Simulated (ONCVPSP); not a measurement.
# An ONCV potential for Cu, from input to tests

Aim: build the potential from the settings below, then test how well it stands in for the atom: other configurations, scattering, ghost states and the plane-wave cutoff that it needs.

Program: ONCVPSP 4.0.1.1 (patched build). Reference atom: PBE, scalar-relativistic, spherical and spin-unpolarised. All values are calculated.

**1. The atom and the settings**

Typed settings, in words:

```json
{
 "element": "copper (Cu, Z = 29)",
 "type": "optimised norm-conserving Vanderbilt (ONCV)",
 "frozen core": "[Ne] 3s2",
 "valence charge": "17",
 "reference configuration": "3p6 3d10 4s1",
 "partial waves": "4s: rc 2.45 bohr, ncon 4, nbas 7, qcut 2.7 1/bohr, 2 projectors, debl 3 Ha; 3p: rc 0.90 bohr, ncon 4, nbas 8, qcut 13.4 1/bohr, 2 projectors, debl 1.3 Ha; 3d: rc 1.60 bohr, ncon 3, nbas 8, qcut 11.9 1/bohr, 2 projectors, debl 1.8 Ha; f scattering state at 0.34 Ha: rc 2.45 bohr, ncon 4, nbas 9, qcut 4.9 1/bohr, 3 projectors, debl 3.3 Ha",
 "local potential": "polynomial inside 0.65 bohr (lpopt 5, dvloc0 0 Ha)",
 "core correction": "not asked for"
}
```

An earlier all-electron run gives the scale for the radii.

All-electron outer shells of the reference configuration (PBE, scalar-relativistic, ld1.x):

| shell | level (eV) | outermost node (bohr) | outermost maximum (bohr) |
| --- | --- | --- | --- |
| 3s | -114.70 | 0.29 | 0.61 |
| 3p | -72.14 | 0.26 | 0.62 |
| 3d | -5.04 | – | 0.60 |
| 4s | -4.61 | 0.89 | 2.27 |
| 4p | -0.70 | 0.97 | 3.65 |

**2. Generation**

Input file Cu.dat:

```
# ATOM AND REFERENCE CONFIGURATION
# atsym  z   nc   nv     iexc    psfile
  Cu 29.00    4    3        4      upf
#
#   n    l    f
    1    0    2.00
    2    0    2.00
    2    1    6.00
    3    0    2.00
    3    1    6.00
    3    2   10.00
    4    0    1.00
#
# PSEUDOPOTENTIAL AND OPTIMIZATION
# lmax
    3
#
#   l,   rc,      ep,       ncon, nbas, qcut
    0    2.45    0.00    4    7    2.70
    1    0.90    0.00    4    8   13.40
    2    1.60    0.00    3    8   11.90
    3    2.45    0.34    4    9    4.90
#
# LOCAL POTENTIAL
# lloc, lpopt,  rc(5),   dvloc0
    4    5    0.65    0.00
#
# VANDERBILT-KLEINMAN-BYLANDER PROJECTORs
# l, nproj, debl
    0    2    3.00
    1    2    1.30
    2    2    1.80
    3    3    3.30
#
# MODEL CORE CHARGE
# icmod, fcfact, rcfact
    0    0.00    0.00
#
# LOG DERIVATIVE ANALYSIS
# epsh1, epsh2, depsh
   -4.00    5.00    0.02
#
# OUTPUT GRID
# rlmax, drl
    6.00    0.01
#
# TEST CONFIGURATIONS
# ncnf
    4
# nvcnf
#   n    l    f
    3
    3    1    6.00
    3    2   10.00
    4    0    0.00
#
    3
    3    1    6.00
    3    2    9.00
    4    0    0.00
#
    3
    3    1    6.00
    3    2    8.00
    4    0    0.00
#
    4
    3    1    6.00
    3    2   10.00
    4    0    0.00
    4    1    1.00
#
```

The run is started by

```
oncvpsp.x < Cu.dat > Cu.out
```

What the program wrote to Cu.out (without the consistency checks and plot data):

```text
ONCVPSP  (Optimized Norm-Conservinng Vanderbilt PSeudopotential)
scalar-relativistic version 4.0.1.1, modified

#   n    l    f        energy (Ha)
    1    0    2.00    -3.2527452E+02
    2    0    2.00    -3.9045224E+01
    2    1    6.00    -3.3698282E+01
    3    0    2.00    -4.2152924E+00
    3    1    6.00    -2.6512387E+00
    3    2   10.00    -1.8516466E-01
    4    0    1.00    -1.6941097E-01

Reference configufation results
  iterations    31
  all-electron total energy (Ha)   -1.65484922D+03

Begin loop to  construct optimized pseudo wave functions
and semi-local pseudopoentials for all angular momenta

   Wellstate for l =  0  n =  7
     eigenvalue =   2.8306
     asymptotic potential =   3.3306
     half-point radius =  4.7420

Calculating optimized projector #   1

 for l=   0

    Fraction of norm inside rc  0.405014
    Optimizing pswf for qcut=   2.71 a_B^-1,  ecut=   3.66 Ha
    Residual kinetic energy error=  1.60D-03 Ha

    Energy error per electron        Cutoff
         Ha          eV             Ha
         0.01000     0.27211        2.10
         0.00100     0.02721        4.32
         0.00010     0.00272       17.22
         0.00001     0.00027       21.07

Calculating optimized projector #   2

 for l=   0

    Fraction of norm inside rc  0.143696
    Optimizing pswf for qcut=   2.71 a_B^-1,  ecut=   3.66 Ha
    Residual kinetic energy error=  1.80D-01 Ha

    Energy error per electron        Cutoff
         Ha          eV             Ha
         0.01000     0.27211       11.12
         0.00100     0.02721       25.07
         0.00010     0.00272       29.43
         0.00001     0.00027       36.62

WARNING wellstate: negative energy specified for n= 4 l=  1
WARNING scattering state with energy  0.25000000
WARNING will be used for the first projector

   Wellstate for l =  1  n =  4
     eigenvalue =   0.2500
     asymptotic potential =   0.7500
     half-point radius =  3.5631

Calculating optimized projector #   1

 for l=   1

    Fraction of norm inside rc  0.732111
    Optimizing pswf for qcut=  13.40 a_B^-1,  ecut=  89.73 Ha
    Residual kinetic energy error=  6.08D-06 Ha

    Energy error per electron        Cutoff
         Ha          eV             Ha
         0.01000     0.27211       34.35
         0.00100     0.02721       42.59
         0.00010     0.00272       67.77
         0.00001     0.00027       85.74

Calculating optimized projector #   2

 for l=   1

    Fraction of norm inside rc  0.032931
    Optimizing pswf for qcut=  13.40 a_B^-1,  ecut=  89.73 Ha
    Residual kinetic energy error=  1.06D-06 Ha

    Energy error per electron        Cutoff
         Ha          eV             Ha
         0.01000     0.27211       25.05
         0.00100     0.02721       34.99
         0.00010     0.00272       43.53
         0.00001     0.00027       73.61

   Wellstate for l =  2  n =  5
     eigenvalue =   1.6148
     asymptotic potential =   2.1148
     half-point radius =  4.0986

Calculating optimized projector #   1

 for l=   2

    Fraction of norm inside rc  0.843189
    Optimizing pswf for qcut=  11.90 a_B^-1,  ecut=  70.79 Ha
    Residual kinetic energy error=  8.06D-06 Ha

    Energy error per electron        Cutoff
         Ha          eV             Ha
         0.01000     0.27211       38.43
         0.00100     0.02721       45.54
         0.00010     0.00272       51.52
         0.00001     0.00027       59.63

Calculating optimized projector #   2

 for l=   2

    Fraction of norm inside rc  0.090968
    Optimizing pswf for qcut=  11.90 a_B^-1,  ecut=  70.79 Ha
    Residual kinetic energy error=  1.62D-08 Ha

    Energy error per electron        Cutoff
         Ha          eV             Ha
         0.01000     0.27211       36.85
         0.00100     0.02721       45.85
         0.00010     0.00272       53.22
         0.00001     0.00027       59.19

   Wellstate for l =  3  n =  4
     eigenvalue =   0.3400
     asymptotic potential =   0.8400
     half-point radius =  8.5687

   Wellstate for l =  3  n =  6
     eigenvalue =   3.6400
     asymptotic potential =   4.1400
     half-point radius =  3.9653

   Wellstate for l =  3  n =  8
     eigenvalue =   6.9400
     asymptotic potential =   7.4400
     half-point radius =  4.1308

Calculating optimized projector #   1

 for l=   3

    Fraction of norm inside rc  0.007457
    Optimizing pswf for qcut=   4.90 a_B^-1,  ecut=  12.02 Ha
    Residual kinetic energy error=  1.16D-07 Ha

    Energy error per electron        Cutoff
         Ha          eV             Ha
         0.01000     0.27211        0.80
         0.00100     0.02721        1.51
         0.00010     0.00272        3.77
         0.00001     0.00027        7.05

Calculating optimized projector #   2

 for l=   3

    Fraction of norm inside rc  0.248503
    Optimizing pswf for qcut=   4.90 a_B^-1,  ecut=  12.02 Ha
    Residual kinetic energy error=  8.58D-03 Ha

    Energy error per electron        Cutoff
         Ha          eV             Ha
         0.01000     0.27211       11.65
         0.00100     0.02721       31.32
         0.00010     0.00272       68.16
         0.00001     0.00027       77.04

Calculating optimized projector #   3

 for l=   3

    Fraction of norm inside rc  0.170988
    Optimizing pswf for qcut=   4.90 a_B^-1,  ecut=  12.02 Ha
    Residual kinetic energy error=  1.31D-01 Ha

    Energy error per electron        Cutoff
         Ha          eV             Ha
         0.01000     0.27211       17.67
         0.00100     0.02721       44.56
         0.00010     0.00272       81.80
         0.00001     0.00027       89.64

Construct Vanderbilt / Kleinmman-Bylander projectors

B matrix Hermiticity error, ll=   0
   1   2    8.1968E-05

  Orthonormal projector coefficients  1.5373E+01  1.3039E+00

B matrix Hermiticity error, ll=   1
   1   2    3.4707E-04

  Orthonormal projector coefficients  1.3855E+01  2.1691E+00

B matrix Hermiticity error, ll=   2
   1   2   -1.6404E-04

  Orthonormal projector coefficients -5.7584E+00 -4.1985E+00

B matrix Hermiticity error, ll=   3
   1   2   -6.7325E-06
   1   3    1.7681E-05
   2   3   -8.8474E-05

  Orthonormal projector coefficients  6.9318E+00 -3.4214E+00 -1.2490E+00

Pseudoatom total energy -143.464941

Diagnostic tests using Vanderbilt-Kleinman-Bylander pseudopotentials
  1 or more projectors used as specified by nproj input data

   l    rcore       rmatch      e in        delta e   norm test  slope test

   0   2.4601736   2.5348698  -0.1694110  -0.0000005   1.0000103   1.0000178
   0   2.4601736   2.5348698   2.8305890   0.0000387   1.0001328   1.0001328

   1   0.9005441   0.9278866  -2.6512387  -0.0000380   1.0002104   1.0002608
   1   0.9005441   0.9278866   0.2500000   0.0000357   1.0004705   1.0004705

   2   1.6088262   1.6576736  -0.1851647  -0.0000021   1.0001203   1.0001264
   2   1.6088262   1.6576736   1.6148353   0.0000177   1.0001823   1.0001823

   3   2.4601736   2.5348698   0.3400000   0.0000049   1.0000126   1.0000126
   3   2.4601736   2.5348698   3.6400000   0.0000278   1.0000955   1.0000955
   3   2.4601736   2.5348698   6.9400000   0.0000082   1.0005867   1.0005867

 Testing for bound ghosts
   n   l    E NL Schr. Eq   E Basis Diag.   E Cutoff

       0                       -6.896380     30.88  WARNING - GHOST(-)
   1   0       -0.169411       -0.166015     30.88

   2   1       -2.651277       -2.649991    373.15

   3   2       -0.185167       -0.183404    133.24

 Testing for highly-localized positive-energy ghosts
       l    <radius>/rc     E Basis Diag.   E Cutoff

       0        0.926019        4.732324     30.88  WARNING - GHOST(+)

Test configuration 0

   n   l     f        eae           eps        diff
   1   0  2.0000 -325.27451999
   2   0  2.0000  -39.04522397
   2   1  6.0000  -33.69828223
   3   0  2.0000   -4.21529237
   3   1  6.0000   -2.65123870   -2.65127669   -3.80D-05
   3   2 10.0000   -0.18516466   -0.18516674   -2.08D-06
   4   0  1.0000   -0.16941097   -0.16941145   -4.81D-07

    Total energies and differences
      AE_ref= -1.65484922D+03  AE_tst= -1.65484922D+03  dif=  0.00D+00
      PS_ref= -1.43464941D+02  PS_tst= -1.43464941D+02  dif=  5.68D-14
      PSP excitation error= -5.68D-14

Test configuration 1

   n   l     f        eae           eps        diff
   1   0  2.0000 -325.59186900
   2   0  2.0000  -39.35290449
   2   1  6.0000  -34.00678728
   3   0  2.0000   -4.53200588
   3   1  6.0000   -2.96913099   -2.96754771    1.58D-03
   3   2 10.0000   -0.50194273   -0.50288686   -9.44D-04

    Total energies and differences
      AE_ref= -1.65484922D+03  AE_tst= -1.65454971D+03  dif=  3.00D-01
      PS_ref= -1.43464941D+02  PS_tst= -1.43165539D+02  dif=  2.99D-01
      PSP excitation error=  1.11D-04

Test configuration 2

   n   l     f        eae           eps        diff
   1   0  2.0000 -326.21755518
   2   0  2.0000  -39.99094519
   2   1  6.0000  -34.64342349
   3   0  2.0000   -5.15541721
   3   1  6.0000   -3.58743895   -3.58675435    6.85D-04
   3   2  9.0000   -1.08881248   -1.08804127    7.71D-04

    Total energies and differences
      AE_ref= -1.65484922D+03  AE_tst= -1.65376575D+03  dif=  1.08D+00
      PS_ref= -1.43464941D+02  PS_tst= -1.42381047D+02  dif=  1.08D+00
      PSP excitation error= -4.26D-04

Test configuration 3

psatom: WARNING lschvkbb convergence error n,l,iter=   3   2   3
ea(ii),et,emin,emax -1.851667E-01 -2.036834E-01 -2.036834E-01 -2.036834E-01
run_config: WARNING for fully non-local PS atom, stg. 1
 WARNING no output for configuration 4

Test configuration 4

   n   l     f        eae           eps        diff
   1   0  2.0000 -325.35257577
   2   0  2.0000  -39.11764987
   2   1  6.0000  -33.77112875
   3   0  2.0000   -4.29346797
   3   1  6.0000   -2.73003682   -2.72886467    1.17D-03
   3   2 10.0000   -0.26287165   -0.26369934   -8.28D-04
   4   1  1.0000   -0.06302347   -0.06295353    6.99D-05

    Total energies and differences
      AE_ref= -1.65484922D+03  AE_tst= -1.65469714D+03  dif=  1.52D-01
      PS_ref= -1.43464941D+02  PS_tst= -1.43312789D+02  dif=  1.52D-01
      PSP excitation error= -6.99D-05
```

Run time: 4.7 s. Hardware: 1 thread of Neoverse-V2, shared host.

The projector energies used in the p channel were -2.651, 0.250 Ha; the program set a typed value aside.

Partial waves on a coarse radial grid (AE all-electron, PS pseudo):

| r (bohr) | 4s AE | 4s PS |
| --- | --- | --- |
| 0.123 | 0.1292 | 0.0223 |
| 0.245 | 0.0630 | 0.0465 |
| 0.368 | -0.1436 | 0.0743 |
| 0.490 | -0.2461 | 0.1057 |
| 0.613 | -0.2318 | 0.1406 |
| 0.735 | -0.1463 | 0.1779 |
| 0.858 | -0.0297 | 0.2173 |
| 0.980 | 0.0910 | 0.2580 |
| 1.103 | 0.2046 | 0.3011 |
| 1.225 | 0.3034 | 0.3461 |
| 1.348 | 0.3873 | 0.3937 |
| 1.470 | 0.4551 | 0.4419 |
| 1.593 | 0.5092 | 0.4892 |
| 1.715 | 0.5503 | 0.5320 |
| 1.838 | 0.5807 | 0.5679 |
| 1.960 | 0.6013 | 0.5944 |
| 2.083 | 0.6141 | 0.6114 |
| 2.205 | 0.6200 | 0.6193 |
| 2.328 | 0.6202 | 0.6202 |
| 2.450 | 0.6158 | 0.6158 |
| 2.573 | 0.6074 | 0.6074 |
| 2.695 | 0.5960 | 0.5960 |
| 2.818 | 0.5820 | 0.5820 |
| 2.940 | 0.5661 | 0.5661 |
| 3.063 | 0.5486 | 0.5486 |
| 3.185 | 0.5301 | 0.5301 |

**3. Transferability, from the output's test configurations**

1 test gave no usable energy difference (3p6 3d8 4s0).

Energies count from the reference configuration 3p6 3d10 4s1; the error is all-electron less pseudo.

```tsv
valence configuration	charge	ΔE all-electron (eV)	error AE − PS (meV)
3p6 3d10 4s0	+1	8.150	+3.0
3p6 3d9 4s0	+2	29.483	-12
3p6 3d10 4s0 4p1	0	4.138	-1.9
```

**4. Logarithmic derivatives**

Taken from the files of the generation run. The phase is arctan(r·R′/R) of the radial function R, unwrapped, with energies in Ha. A pole is an energy at which the radial function vanishes at the test radius. The pseudo phase is shifted by a multiple of π to meet the all-electron one at the reference energy. Levels narrower than the energy grid can be missing from the poles. The last column is the largest difference on the grid between −0.5 and +0.5 Ha.

| channel | radius (bohr) | reference (Ha) | poles AE | poles PS | window around the reference with phases within 0.05 rad (Ha) | largest difference near zero (rad) |
| --- | --- | --- | --- | --- | --- | --- |
| s | 2.49 | -0.17 | 0.76 | 0.75, 4.47 | below 4.5 | 0.001 |
| p | 0.91 | -2.65 | 0.94 | 0.94 | the whole range | 0.000 |
| d | 1.63 | -0.19 | 0.17 | 0.17 | the whole range | 0.000 |
| f | 2.49 | 0.34 | 2.78 | 2.78 | the whole range | 0.000 |

Phases (rad) along the scan:

| E (Ha) | s AE | s PS | p AE | p PS |
| --- | --- | --- | --- | --- |
| -3.98 | 1.396 | 1.395 | -0.696 | -0.696 |
| -3.50 | 1.380 | 1.379 | -0.910 | -0.910 |
| -3.02 | 1.359 | 1.359 | -1.070 | -1.070 |
| -2.54 | 1.331 | 1.331 | -1.190 | -1.190 |
| -2.06 | 1.289 | 1.288 | -1.280 | -1.280 |
| -1.58 | 1.218 | 1.217 | -1.351 | -1.351 |
| -1.10 | 1.065 | 1.064 | -1.409 | -1.409 |
| -0.62 | 0.525 | 0.524 | -1.456 | -1.456 |
| -0.14 | -0.958 | -0.958 | -1.497 | -1.497 |
| 0.34 | -1.423 | -1.424 | -1.532 | -1.532 |
| 0.82 | -1.588 | -1.589 | -1.563 | -1.563 |
| 1.30 | -1.712 | -1.715 | -1.592 | -1.592 |
| 1.78 | -1.900 | -1.906 | -1.619 | -1.619 |
| 2.26 | -2.596 | -2.613 | -1.644 | -1.644 |
| 2.74 | -4.124 | -4.125 | -1.668 | -1.668 |
| 3.22 | -4.465 | -4.467 | -1.692 | -1.693 |
| 3.70 | -4.579 | -4.587 | -1.717 | -1.717 |
| 4.18 | -4.641 | -4.662 | -1.742 | -1.742 |
| 4.66 | -4.683 | -4.766 | -1.768 | -1.768 |

**5. Convergence and ghost test**

From the same output: the cutoffs (Ha) at which the residual kinetic energy of the hardest occupied pseudo-wave falls to 1 and 0.1 mHa per electron are 46 Ha and 68 Ha.

The program's own ghost test: GHOST(-) flagged for s at -187.7 eV; GHOST(+) flagged for s at 128.8 eV.

Cutoff (Ha) at which the first wave of each channel reaches a given error (Ha per electron):

| error | s | p | d | f |
| --- | --- | --- | --- | --- |
| 1.0e-02 | 2.1 | 34.4 | 38.4 | 0.8 |
| 3.2e-03 | 3.1 | 38.4 | 42.1 | 1.0 |
| 1.0e-03 | 4.3 | 42.6 | 45.5 | 1.5 |
| 3.2e-04 | 12.9 | 47.5 | 48.6 | 2.5 |
| 1.0e-04 | 17.2 | 67.8 | 51.5 | 3.8 |
| 3.2e-05 | 19.3 | 77.5 | 54.4 | 5.5 |
| 1.0e-05 | 21.1 | 85.7 | 59.6 | 7.0 |

**6. Results**

```
                                                quantity                                       value
  cutoffs for 1 and 0.1 mHa per electron, occupied waves                             46 Ha and 68 Ha
                                            bound ghosts                             s at -187.66 eV
                                          GHOST(+) flags                                 s at 129 eV
                            largest test error (AE − PS)  -12 meV, for 3p6 3d9 4s0 (1 test unsolved)
largest phase difference near zero energy, channels read                                   0.001 rad
                 projector energies reset by the program                         p: -2.651, 0.250 Ha
```

In words: It has a bound ghost (s), a state that the atom doesn't have, and that rules the file out. By total energies transferability is good where solved: the largest error is 12 meV on 29.5 eV, for 3p6 3d9 4s0. Atomic tests can pass in spite of a ghost, since they solve only for the levels asked. Of the tests 1 gave no usable energy difference, which is a warning in itself. It counts as hard, with 46 Ha needed at the looser tolerance. Near zero energy the phases of the channels with partial waves agree within 0.001 rad. The program also flags highly localised states, GHOST(+) (s). These are tests on the free atom; a crystal test is still owed.
